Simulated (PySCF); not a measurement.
# ScN2H4Cl (SMILES [NH2][Sc]([NH2])[Cl]) at B3LYP/6-31G(d) (density fitting, spherical functions)

Aim: the vertical ionisation energy of ScN2H4Cl at B3LYP/6-31G* (density fitting, spherical functions), from 2 runs. The job is set up through a Python script.

Program for the calculation: PySCF 2.14.0.

2 further runs of the same task are left out: 2 set aside as unsound or not needed.

## (1) The molecule

The species is ScN2H4Cl (8 atoms), meant as a singlet with charge 0. As SMILES, `[NH2][Sc]([NH2])[Cl]`. The coordinates come from a PBE0-D4/def2-TZVP relaxation. This is one conformer, not always the lowest.

Bond lengths: N1–Sc2 1.968 Å, Sc2–N3 1.968 Å, Sc2–Cl4 2.330 Å, N1–H5 1.013 Å, N1–H6 1.013 Å, N3–H7 1.013 Å, N3–H8 1.013 Å. Angles: N1–Sc2–N3 116.5°, N1–Sc2–Cl4 121.8°, N3–Sc2–Cl4 121.8°, Sc2–N1–H5 126.1°, Sc2–N1–H6 126.4°, Sc2–N3–H7 126.1°, Sc2–N3–H8 126.4°, H5–N1–H6 107.4°, H7–N3–H8 107.4°.

## (2) The energy at B3LYP/6-31G(d) (density fitting, spherical functions)

Contents of start.xyz:

```xyz
8
ClH4N2Sc
N      0.262000     1.539800    -0.713500
Sc     0.557400    -0.111300     0.316500
N     -0.906900    -1.426500     0.304400
Cl     2.536400    -0.489100     1.487600
H      0.913200     2.309700    -0.807500
H     -0.566200     1.776200    -1.246100
H     -0.911300    -2.320000     0.781200
H     -1.792500    -1.335900    -0.178200
```

Contents of job.py:

```python
from pyscf import gto, dft
from pyscf import df

mol = gto.M(
    atom='start.xyz',
    max_memory=1860,
    basis='6-31g*',
    verbose=3,
)

calc0 = dft.RKS(mol, xc='b3lyp')
calc0 = calc0.density_fit(auxbasis=df.aug_etb(mol, beta=2.0))
calc0.conv_tol = 1e-10
calc0.grids.level = 4
calc0.kernel()
if not calc0.converged:
    calc0 = calc0.newton().run(calc0.mo_coeff, calc0.mo_occ)

e_tot = calc0.e_tot
print('E = %.10f Eh' % e_tot)
```

Launch:

```console
$ OMP_NUM_THREADS=1 python job.py
```

The program printed:

```text
converged SCF energy = -1332.92785577208
E = -1332.9278557721 Eh
```

Run time: 17 s. Hardware: 1 thread of Arm Neoverse V1, shared host; peak memory 0.41 GiB.

## (3) The doublet cation

Contents of calc.py:

```python
from pyscf import gto, dft
from pyscf import df

mol = gto.M(
    atom='''
N    0.262000   1.539800  -0.713500
Sc   0.557400  -0.111300   0.316500
N   -0.906900  -1.426500   0.304400
Cl   2.536400  -0.489100   1.487600
H    0.913200   2.309700  -0.807500
H   -0.566200   1.776200  -1.246100
H   -0.911300  -2.320000   0.781200
H   -1.792500  -1.335900  -0.178200
''',
    charge=1,
    verbose=3,
    basis='6-31g*',
    spin=1,
    max_memory=1860,
)

mf = dft.UKS(mol, xc='b3lyp')
mf = mf.density_fit(auxbasis=df.aug_etb(mol, beta=2.0))
mf.conv_tol = 1e-10
mf.grids.level = 4
mf.kernel()
if not mf.converged:
    mf = mf.newton().run(mf.mo_coeff, mf.mo_occ)

etot = mf.e_tot
print('Final energy', etot)
```

Launch:

```console
$ OMP_NUM_THREADS=1 python calc.py
```

The program printed:

```text
converged SCF energy = -1332.59744362207  <S^2> = 0.78156709  2S+1 = 2.0313218
Final energy -1332.5974436220736
```

Run time: 44 s. Hardware: 1 thread of Arm Neoverse V1, shared host; peak memory 0.43 GiB.

## (4) Outcome

Level: B3LYP/6-31G* (density fitting, spherical functions).

```
                                          quantity           value
                    singlet ScN2H4Cl: total energy  -1332.92786 Eh
                   singlet ScN2H4Cl: dipole moment          3.84 D
                     singlet ScN2H4Cl: HOMO energy        -6.77 eV
                     singlet ScN2H4Cl: LUMO energy        -1.83 eV
                   singlet ScN2H4Cl: HOMO–LUMO gap         4.93 eV
                      doublet cation: total energy  -1332.59744 Eh
doublet cation: HOMO energy (highest over α and β)       -12.35 eV
 doublet cation: LUMO energy (lowest over α and β)       -11.21 eV
                              doublet cation: ⟨S²⟩           0.782
vertical ionisation energy (to the doublet cation)        8.991 eV
```

**Reading.** The vertical ionisation energy comes to 8.99 eV (867 kJ/mol). −ε(HOMO) before ionisation, 6.77 eV, is 2.23 eV below this ionisation energy.
